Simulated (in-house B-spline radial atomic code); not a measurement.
# Ac¹⁰⁺: density, ELF and screening along the radius

Aim: the shell structure of Ac¹⁰⁺ in the radial density, the electron localisation function and the screened nuclear charge, under several settings.

Method: several methods, spin-polarised, as named in each step; spherical all-electron atom at the radial basis limit. Code: in-house B-spline radial atomic code version 1.

### Step 1. What is computed

| Item | Value |
| --- | --- |
| element | actinium (Z = 89) |
| charge | +10 |
| electrons | 79 |
| configuration | [Xe] 4f14 5d9 6s1 6p1 |
| nucleus | point (non-relativistic runs) or finite (X2C runs) |

The outer shells:

[Xe] 4f14 5d9 6s1 6p1
```
[Xe] core
4f [↑↓][↑↓][↑↓][↑↓][↑↓][↑↓][↑↓]
5d [↑↓][↑↓][↑↓][↑↓][↑ ]
6s [↑ ]
6p [↑ ][  ][  ]
```

Where spins are not typed, each open shell is filled with up spins first.

### Step 2. PBE, non-rel., [Xe] 4f14 5d9 6s1 6p1

Settings, as recorded:

```ini
Z = 89
electrons = 79.0
configuration = [Xe] 4f14 5d9 6s1 6p1
hamiltonian = nr
method = pbe,pbe
spin_polarised = True
```

The run is started by

```console
python run_scf.py task.json out
```

task.json lists these runs, among others, and the program works through them in turn.

From the run's result record (rounded, not every field):

```text
{
  "status": "converged",
  "scf [iteration, energy, orbital gradient]": [
    [1, -23673.6425858, 1.44],
    [2, -23690.0236339, 0.827],
    [3, -23699.9427513, 0.153],
    [4, -23700.2512451, 0.044],
    [5, -23700.2718772, 0.0165],
    [6, -23700.274887, 0.00459],
    [7, -23700.2750701, 0.000129],
    [8, -23700.2750702, 7.26e-06],
    [9, -23700.2750702, 7.59e-07]
  ],
  "energy [hartree]": {"total": -23700.2750702, "kinetic": 23695.6277387, "nuclear": -55840.073675, "coulomb": 8851.80179653, "xc": -407.630930518},
  "orbitals [hartree, bohr; first row names the columns]": [
    ["name", "occ", "eps", "<r>", "<r^2>", "<1/r>", "r_max", "density_at_nucleus", "spin_orbit_zeta"],
    ["1s up", 1.0, -3450.3804, 0.016995, 0.00038583, 88.443, 0.011284, 221690.0, "-"],
    ["1s down", 1.0, -3450.3761, 0.016995, 0.00038583, 88.443, 0.011284, 221690.0, "-"],
    ["2s up", 1.0, -598.01285, 0.071225, 0.0059416, 20.938, 0.061109, 24811.0, "-"],
    ["2s down", 1.0, -598.00268, 0.071225, 0.0059416, 20.938, 0.061109, 24811.0, "-"],
    ["2p up", 3.0, -578.00172, 0.060086, 0.0043667, 20.982, 0.047313, "-", 58.64],
    ["2p down", 3.0, -577.99257, 0.060086, 0.0043666, 20.982, 0.047313, "-", 58.64],
    ["3s up", 1.0, -152.44686, 0.17784, 0.036009, 8.2158, 0.16555, 5698.9, "-"],
    ["3s down", 1.0, -152.44074, 0.17784, 0.036007, 8.2159, 0.16555, 5699.0, "-"],
    ["3p up", 3.0, -142.74104, 0.16881, 0.03291, 8.1784, 0.15522, "-", 13.126],
    ["3p down", 3.0, -142.73465, 0.1688, 0.032909, 8.1784, 0.15522, "-", 13.126],
    ["3d up", 5.0, -124.61693, 0.14649, 0.02499, 8.125, 0.12119, "-", 2.1723],
    ["3d down", 5.0, -124.60878, 0.14649, 0.02499, 8.1249, 0.1212, "-", 2.1722],
    ["4s up", 1.0, -41.224288, 0.38198, 0.16407, 3.6923, 0.36278, 1500.9, "-"],
    ["4s down", 1.0, -41.214172, 0.38195, 0.16403, 3.6924, 0.3628, 1500.8, "-"],
    ["4p up", 3.0, -36.807675, 0.38217, 0.16538, 3.6136, 0.35986, "-", 3.3174],
    ["4p down", 3.0, -36.796782, 0.38212, 0.16533, 3.6138, 0.35988, "-", 3.3173],
    ["4d up", 5.0, -28.596182, 0.38015, 0.166, 3.4568, 0.34806, "-", 0.49611],
    ["4d down", 5.0, -28.583737, 0.38008, 0.16592, 3.4572, 0.34809, "-", 0.49618],
    ["5s up", 1.0, -12.58844, 0.79463, 0.70367, 1.6972, 0.75436, 373.27, "-"],
    ["5s down", 1.0, -12.536458, 0.7937, 0.70188, 1.6992, 0.75417, 374.18, "-"],
    ["5p up", 3.0, -10.914957, 0.82972, 0.77002, 1.6108, 0.77984, "-", 0.77072],
    ["5p down", 3.0, -10.860532, 0.82834, 0.76723, 1.6134, 0.7796, "-", 0.77337],
    ["4f up", 7.0, -17.28536, 0.37114, 0.16137, 3.2035, 0.29826, "-", 0.098319],
    ["4f down", 7.0, -17.272208, 0.37096, 0.16118, 3.2044, 0.29826, "-", 0.098381],
    ["5d up", 5.0, -8.0034282, 0.92162, 0.95807, 1.4229, 0.84399, "-", 0.096106],
    ["5d down", 4.0, -7.9415056, 0.91848, 0.95118, 1.4277, 0.84318, "-", 0.096828],
    ["6s up", 1.0, -5.3471251, 1.5637, 2.7036, 0.83815, 1.5187, 101.58, "-"],
    ["6p up", 1.0, -4.7529398, 1.6655, 3.0719, 0.78528, 1.6145, "-", 0.20542]
  ],
  "sum_r [bohr^k]": {"-1": 627.4166, "1": 33.49688, "2": 26.18386},
  "density_at_nucleus [bohr^-3]": 508250.5,
  "spin_density_at_nucleus [bohr^-3]": 100.5875,
  "mass_velocity [hartree]": -5384.954,
  "darwin [hartree]": 3783.715,
  "radius_at_0.001 [bohr]": 2.825,
  "radius_enclosing_fraction [bohr]": {"0.5": 0.3137, "0.9": 0.9592, "0.99": 1.799},
  "slater [hartree]": {
    "F0(5d up,5d up)": 0.97423,
    "F2(5d up,5d up)": 0.521,
    "F4(5d up,5d up)": 0.35632,
    "F0(5d up,5d down)": 0.97587,
    "F2(5d up,5d down)": 0.52205,
    "F4(5d up,5d down)": 0.35714,
    "F0(5d up,6p up)": 0.64248,
    "F2(5d up,6p up)": 0.23505,
    "G1(5d up,6p up)": 0.066384,
    "G3(5d up,6p up)": 0.067626,
    "F0(5d down,5d down)": 0.97753,
    "F2(5d down,5d down)": 0.52312,
    "F4(5d down,5d down)": 0.35798,
    "F0(5d down,6p up)": 0.64287,
    "F2(5d down,6p up)": 0.23443,
    "F0(6p up,6p up)": 0.53829,
    "F2(6p up,6p up)": 0.2976
  }
}
```

It took 0.27 s on 1 thread, shared host.

radius_at_0.001 is where the density falls to 0.001 electrons per bohr³.

The record's radial tables, every 2nd point:

| r (bohr) | 4πr²n (1/bohr) | ELF | screened charge r·V (e) | reduced gradient s | 4πr²(n↑−n↓) |
| --- | --- | --- | --- | --- | --- |
| 0.00301 | 33.88 | 0.9983 | 87.13 | 0.4295 | 0.006599 |
| 0.00464 | 60.33 | 0.9963 | 86.16 | 0.4703 | 0.01149 |
| 0.00715 | 92.29 | 0.9878 | 84.73 | 0.5356 | 0.01666 |
| 0.0110 | 113.8 | 0.9324 | 82.69 | 0.6295 | 0.01840 |
| 0.0170 | 110.8 | 0.5975 | 79.79 | 0.6771 | 0.01796 |
| 0.0262 | 110.8 | 0.3377 | 75.80 | 0.4144 | 0.04011 |
| 0.0403 | 149.9 | 0.6396 | 70.38 | 0.2767 | 0.1045 |
| 0.0621 | 158.4 | 0.6174 | 63.40 | 0.4236 | 0.1575 |
| 0.0958 | 141.2 | 0.4049 | 54.86 | 0.2672 | 0.2725 |
| 0.148 | 153.1 | 0.6778 | 44.96 | 0.3434 | 0.1380 |
| 0.227 | 100.3 | 0.3182 | 34.85 | 0.2913 | 0.3051 |
| 0.351 | 111.0 | 0.7251 | 24.84 | 0.3078 | 0.4719 |
| 0.540 | 42.89 | 0.2910 | 17.70 | 0.5671 | 0.5933 |
| 0.832 | 29.80 | 0.7196 | 12.83 | 0.4078 | 1.650 |
| 1.28 | 8.559 | 0.3387 | 10.60 | 1.027 | 1.859 |
| 1.98 | 1.392 | 0.4324 | 10.06 | 1.891 | 1.214 |
| 3.05 | 0.04324 | 0.06766 | 10.00 | 10.17 | 0.04298 |
| 4.70 | 0.00003 | 0.00001 | 10.00 | 174.5 | 0.00003 |

### Step 3. Hartree-Fock, non-rel., [Xe] 4f14 5d9 6s1 7d1

Settings, as recorded:

```ini
Z = 89
electrons = 79.0
configuration = [Xe] 4f14 5d9 6s1 7d1
hamiltonian = nr
method = hf
spin_polarised = True
```

From the record:

```text
{
  "status": "converged",
  "iterations": 10,
  "energy [hartree]": {"total": -23694.2346108, "kinetic": 23694.2345906, "nuclear": -55815.4778104, "coulomb": 8830.24549844, "exact_exchange": -403.236889427},
  "orbitals [hartree, bohr; first row names the columns]": [
    ["name", "occ", "eps", "<r>"],
    ["1s up", 1.0, -3475.0115, 0.016994],
    ["1s down", 1.0, -3475.0047, 0.016994],
    ["2s up", 1.0, -608.75896, 0.071191],
    ["2s down", 1.0, -608.73455, 0.071192],
    ["2p up", 3.0, -587.67917, 0.06012],
    ["2p down", 3.0, -587.65869, 0.060119],
    ["3s up", 1.0, -157.94338, 0.17756],
    ["3s down", 1.0, -157.92427, 0.17756],
    ["3p up", 3.0, -147.70746, 0.16875],
    ["3p down", 3.0, -147.6944, 0.16874],
    ["3d up", 5.0, -128.84926, 0.14662],
    ["3d down", 5.0, -128.8319, 0.14662],
    ["4s up", 1.0, -44.273982, 0.38012],
    ["4s down", 1.0, -44.241292, 0.3802],
    ["4p up", 3.0, -39.553861, 0.38068],
    ["4p down", 3.0, -39.528456, 0.38064],
    ["4d up", 5.0, -30.855611, 0.37874],
    ["4d down", 5.0, -30.822684, 0.37918],
    ["5s up", 1.0, -13.950439, 0.79421],
    ["5s down", 1.0, -13.798777, 0.79593],
    ["5p up", 3.0, -12.054232, 0.83088],
    ["5p down", 3.0, -11.900822, 0.83009],
    ["4f up", 7.0, -18.814803, 0.37043],
    ["4f down", 7.0, -18.795755, 0.37018],
    ["5d up", 5.0, -8.7177459, 0.91873],
    ["5d down", 4.0, -8.6335914, 0.91743],
    ["6s up", 1.0, -5.6450233, 1.5677],
    ["7d up", 1.0, -2.4135922, 3.2296]
  ],
  "sum_r [bohr^k]": {"-1": 627.1402, "1": 35.02277, "2": 34.62041}
}
```

It took 0.6 s on 1 thread, shared host.

Fields along the radius, from the same record (one point in 4):

| r (bohr) | 4πr²n (1/bohr) | ELF | screened charge r·V (e) | reduced gradient s | 4πr²(n↑−n↓) |
| --- | --- | --- | --- | --- | --- |
| 0.00356 | 42.99 | 0.9978 | 86.80 | 0.4429 | 0.008216 |
| 0.00896 | 106.2 | 0.9721 | 83.75 | 0.5821 | 0.01592 |
| 0.0225 | 106.7 | 0.3522 | 77.36 | 0.5427 | 0.003096 |
| 0.0566 | 163.2 | 0.6783 | 65.04 | 0.3963 | 0.1545 |
| 0.142 | 156.3 | 0.6812 | 45.97 | 0.3169 | 0.1239 |
| 0.357 | 109.8 | 0.7291 | 24.58 | 0.3231 | 0.3725 |
| 0.897 | 26.73 | 0.7474 | 12.47 | 0.4951 | 1.510 |
| 2.25 | 0.3017 | 0.002031 | 10.30 | 3.723 | 0.2691 |
| 5.66 | 0.01670 | 0.003390 | 10.00 | 12.51 | 0.01670 |

### Step 4. PBE, non-rel., [Xe] 4f14 5d10 7p1

Settings, as recorded:

```ini
Z = 89
electrons = 79.0
configuration = [Xe] 4f14 5d10 7p1
hamiltonian = nr
method = pbe,pbe
spin_polarised = True
```

From the record:

```text
{
  "status": "converged",
  "iterations": 9,
  "energy [hartree]": {"total": -23700.8968129, "kinetic": 23696.2443014, "nuclear": -55847.5743299, "coulomb": 8858.39162174, "xc": -407.958406214},
  "orbitals [hartree, bohr; first row names the columns]": [
    ["name", "occ", "eps", "<r>"],
    ["1s up", 1.0, -3450.277, 0.016995],
    ["1s down", 1.0, -3450.2762, 0.016995],
    ["2s up", 1.0, -597.89046, 0.071225],
    ["2s down", 1.0, -597.89007, 0.071225],
    ["2p up", 3.0, -577.87994, 0.060086],
    ["2p down", 3.0, -577.87924, 0.060086],
    ["3s up", 1.0, -152.33903, 0.17784],
    ["3s down", 1.0, -152.33853, 0.17784],
    ["3p up", 3.0, -142.63251, 0.16881],
    ["3p down", 3.0, -142.63189, 0.16881],
    ["3d up", 5.0, -124.5042, 0.1465],
    ["3d down", 5.0, -124.5036, 0.1465],
    ["4s up", 1.0, -41.127326, 0.38201],
    ["4s down", 1.0, -41.12638, 0.38201],
    ["4p up", 3.0, -36.710354, 0.3822],
    ["4p down", 3.0, -36.709333, 0.3822],
    ["4d up", 5.0, -28.49772, 0.38021],
    ["4d down", 5.0, -28.496651, 0.3802],
    ["5s up", 1.0, -12.521828, 0.79678],
    ["5s down", 1.0, -12.518948, 0.7967],
    ["5p up", 3.0, -10.854385, 0.83238],
    ["5p down", 3.0, -10.851277, 0.83226],
    ["4f up", 7.0, -17.186809, 0.37127],
    ["4f down", 7.0, -17.185725, 0.37125],
    ["5d up", 5.0, -7.9560184, 0.9255],
    ["5d down", 5.0, -7.9523181, 0.92539],
    ["7p up", 1.0, -2.8078753, 2.817]
  ],
  "sum_r [bohr^k]": {"-1": 627.5008, "1": 34.08623, "2": 30.30646}
}
```

Wall time 0.22 s (1 thread, shared host).

Fields along the radius, from the same record (one point in 4):

| r (bohr) | 4πr²n (1/bohr) | ELF | screened charge r·V (e) | reduced gradient s | 4πr²(n↑−n↓) |
| --- | --- | --- | --- | --- | --- |
| 0.00344 | 40.99 | 0.9979 | 86.87 | 0.4401 | 0.00003 |
| 0.00855 | 103.7 | 0.9767 | 83.96 | 0.5718 | 0.0008320 |
| 0.0212 | 106.7 | 0.3838 | 77.92 | 0.5861 | 0.009454 |
| 0.0527 | 164.5 | 0.7025 | 66.22 | 0.3686 | 0.005986 |
| 0.131 | 158.2 | 0.6552 | 47.80 | 0.2708 | 0.02860 |
| 0.325 | 115.0 | 0.6940 | 26.43 | 0.2404 | 0.04972 |
| 0.808 | 31.78 | 0.7155 | 13.02 | 0.3520 | 0.03396 |
| 2.01 | 0.2179 | 0.0001196 | 10.29 | 4.354 | 0.01869 |
| 4.98 | 0.01634 | 0.02446 | 10.00 | 13.23 | 0.01634 |

### Step 5. r2SCAN, X2C, [Kr] 4d10 4f14 5s2 5p5 5d10 6s1 7p1

Settings, as recorded:

```ini
Z = 89
electrons = 79.0
configuration = [Kr] 4d10 4f14 5s2 5p5 5d10 6s1 7p1
hamiltonian = x2c
method = r2scan
spin_polarised = True
nucleus = fermi
rms_radius = 5.669742287528599
mass_number = 227
atomic_mass = 227.027750594
speed_of_light = 137.035999084
```

From the record:

```text
{
  "status": "converged",
  "iterations": 8,
  "energy [hartree]": {"total": -25679.3453245, "kinetic": 30935.8044911, "nuclear": -65407.2803474, "coulomb": 9243.41200318, "xc": -451.281471421},
  "orbitals [hartree, bohr; first row names the columns]": [
    ["name", "occ", "eps", "<r>"],
    ["1s up", 1.0, -3925.4554, 0.013413],
    ["1s down", 1.0, -3925.4353, 0.013413],
    ["2s up", 1.0, -730.20543, 0.059212],
    ["2s down", 1.0, -730.20024, 0.059212],
    ["2p up", 3.0, -618.53817, 0.054832],
    ["2p down", 3.0, -618.52674, 0.054832],
    ["3s up", 1.0, -186.80496, 0.15449],
    ["3s down", 1.0, -186.79775, 0.1545],
    ["3p up", 3.0, -155.23724, 0.15755],
    ["3p down", 3.0, -155.22807, 0.15755],
    ["3d up", 5.0, -124.43714, 0.14417],
    ["3d down", 5.0, -124.4272, 0.14417],
    ["4s up", 1.0, -50.851963, 0.33741],
    ["4s down", 1.0, -50.833499, 0.33742],
    ["4p up", 3.0, -40.407115, 0.36051],
    ["4p down", 3.0, -40.389214, 0.36045],
    ["4d up", 5.0, -28.809057, 0.37684],
    ["4d down", 5.0, -28.788904, 0.37667],
    ["4f up", 7.0, -16.618911, 0.37799],
    ["4f down", 7.0, -16.596688, 0.37763],
    ["5s up", 1.0, -15.099953, 0.71114],
    ["5s down", 1.0, -15.020351, 0.71116],
    ["5p up", 3.0, -11.876696, 0.79122],
    ["5p down", 2.0, -11.799949, 0.79083],
    ["5d up", 5.0, -8.1508922, 0.92022],
    ["5d down", 5.0, -8.0728896, 0.91768],
    ["6s up", 1.0, -6.0400187, 1.407],
    ["7p up", 1.0, -2.8905993, 2.7347]
  ],
  "sum_r [bohr^k]": {"-1": 771.4241, "1": 33.7737, "2": 30.25367}
}
```

Wall time 1.1 s (1 thread, shared host).

Meta-GGA runs start from a PBE run whose iterations are not counted.

Fields along the radius, from the same record (one point in 4):

| r (bohr) | 4πr²n (1/bohr) | ELF | screened charge r·V (e) | reduced gradient s | 4πr²(n↑−n↓) |
| --- | --- | --- | --- | --- | --- |
| 0.00342 | 99.02 | 0.9976 | 86.53 | 0.7083 | 0.02829 |
| 0.00846 | 134.8 | 0.9359 | 83.46 | 0.7484 | 0.04261 |
| 0.0210 | 114.4 | 0.3208 | 77.27 | 0.4564 | 0.1478 |
| 0.0519 | 166.2 | 0.6745 | 65.66 | 0.4526 | 0.05766 |
| 0.129 | 164.2 | 0.7055 | 47.51 | 0.3034 | 0.3503 |
| 0.319 | 116.2 | 0.7044 | 26.54 | 0.2520 | 0.6177 |
| 0.790 | 30.51 | 0.6435 | 13.29 | 0.3947 | 1.804 |
| 1.96 | 0.6199 | 0.004664 | 10.29 | 2.738 | 0.4033 |
| 4.85 | 0.01580 | 0.02261 | 10.00 | 13.67 | 0.01580 |

### Step 6. r2SCAN, X2C, [Kr] 4d10 4f14 5s2 5p5 5d10 5f1 6s1

Settings: those of step 5 with these lines changed.

```diff
@@ -2,3 +2,3 @@
 electrons = 79.0
-configuration = [Kr] 4d10 4f14 5s2 5p5 5d10 6s1 7p1
+configuration = [Kr] 4d10 4f14 5s2 5p5 5d10 5f1 6s1
 hamiltonian = x2c
```

From the record:

```text
{
  "status": "converged",
  "iterations": 8,
  "energy [hartree]": {"total": -25681.0659706, "kinetic": 30936.9796514, "nuclear": -65439.4276476, "coulomb": 9273.22051498, "xc": -451.838489414},
  "orbitals [hartree, bohr; first row names the columns]": [
    ["name", "occ", "eps", "<r>"],
    ["1s up", 1.0, -3925.0889, 0.013413],
    ["1s down", 1.0, -3925.0707, 0.013413],
    ["2s up", 1.0, -729.82375, 0.059211],
    ["2s down", 1.0, -729.81914, 0.059211],
    ["2p up", 3.0, -618.15753, 0.054831],
    ["2p down", 3.0, -618.14732, 0.054832],
    ["3s up", 1.0, -186.41024, 0.1545],
    ["3s down", 1.0, -186.39756, 0.15449],
    ["3p up", 3.0, -154.84265, 0.15755],
    ["3p down", 3.0, -154.82814, 0.15755],
    ["3d up", 5.0, -124.04185, 0.14417],
    ["3d down", 5.0, -124.02818, 0.14417],
    ["4s up", 1.0, -50.463811, 0.33743],
    ["4s down", 1.0, -50.443954, 0.33746],
    ["4p up", 3.0, -40.019932, 0.36053],
    ["4p down", 3.0, -40.001543, 0.3605],
    ["4d up", 5.0, -28.422591, 0.37689],
    ["4d down", 5.0, -28.401884, 0.37675],
    ["4f up", 7.0, -16.232225, 0.37818],
    ["4f down", 7.0, -16.206882, 0.37782],
    ["5s up", 1.0, -14.739466, 0.71261],
    ["5s down", 1.0, -14.646677, 0.71199],
    ["5p up", 3.0, -11.531458, 0.79391],
    ["5p down", 2.0, -11.434075, 0.7928],
    ["5d up", 5.0, -7.8322198, 0.92736],
    ["5d down", 5.0, -7.7261459, 0.92385],
    ["5f up", 1.0, -4.4031159, 1.2353],
    ["6s up", 1.0, -5.8262356, 1.4277]
  ],
  "sum_r [bohr^k]": {"-1": 771.7847, "1": 32.3793, "2": 23.97186}
}
```

Wall time 0.98 s (1 thread, shared host).

Fields along the radius, from the same record (one point in 4):

| r (bohr) | 4πr²n (1/bohr) | ELF | screened charge r·V (e) | reduced gradient s | 4πr²(n↑−n↓) |
| --- | --- | --- | --- | --- | --- |
| 0.00289 | 87.53 | 0.9984 | 86.89 | 0.7270 | 0.02377 |
| 0.00678 | 133.8 | 0.9759 | 84.42 | 0.7200 | 0.03586 |
| 0.0159 | 112.8 | 0.4062 | 79.63 | 0.6889 | 0.08060 |
| 0.0373 | 167.1 | 0.7175 | 70.60 | 0.3195 | 0.1821 |
| 0.0874 | 139.0 | 0.3814 | 56.04 | 0.2501 | 0.1973 |
| 0.205 | 100.2 | 0.3022 | 36.76 | 0.3648 | 0.3547 |
| 0.480 | 57.06 | 0.4175 | 19.02 | 0.5762 | 0.3804 |
| 1.13 | 14.34 | 0.5237 | 10.77 | 0.8010 | 2.282 |
| 2.64 | 0.06118 | 0.005953 | 10.00 | 8.867 | 0.05634 |

### Step 7. Results

| run | total energy (hartree) | highest level (eV) | radius holding 50 / 90 / 99 % (bohr) | radius at n = 0.001 (bohr) | ELF minima on the full grid (bohr) |
| --- | --- | --- | --- | --- | --- |
| PBE, non-rel., [Xe] 4f14 5d9 6s1 6p1 | -23700.2751 | -129.33 | 0.314 / 0.959 / 1.80 | 2.83 | 0.026, 0.096, 0.23, 0.54, 1.6 |
| Hartree-Fock, non-rel., [Xe] 4f14 5d9 6s1 7d1 | -23694.2346 | -65.677 | 0.314 / 0.961 / 2.71 | 4.30 | 0.022, 0.090, 0.23, 0.57, 2.2 |
| PBE, non-rel., [Xe] 4f14 5d10 7p1 | -23700.8968 | -76.406 | 0.314 / 0.948 / 2.35 | 3.92 | 0.027, 0.083, 0.21, 0.64, 2.0 |
| r2SCAN, X2C, [Kr] 4d10 4f14 5s2 5p5 5d10 6s1 7p1 | -25679.3453 | -78.657 | 0.307 / 0.946 / 2.34 | 3.84 | 0.021, 0.082, 0.20, 0.50, 2.0 |
| r2SCAN, X2C, [Kr] 4d10 4f14 5s2 5p5 5d10 5f1 6s1 | -25681.0660 | -119.81 | 0.307 / 0.941 / 1.62 | 2.57 | 0.020, 0.071, 0.20, 0.59 |

**Reading.** In the first run ELF has 5 minima on the grid, which mark the borders between shells. On the record's full grid the screened charge (r times the electrostatic potential) falls from 88.9 near the nucleus to 10.00 at 5.8 bohr; far out it tends to the net charge, 10. The radius that holds 99 % of the electrons runs from 1.62 bohr (r2SCAN, X2C, [Kr] 4d10 4f14 5s2 5p5 5d10 5f1 6s1) to 2.71 bohr (Hartree-Fock, non-rel., [Xe] 4f14 5d9 6s1 7d1). The grid is coarse (about 24 % a step), so the places of minima are rough. For X2C runs ELF uses the non-relativistic kinetic energy density, and the fields carry no picture-change correction.
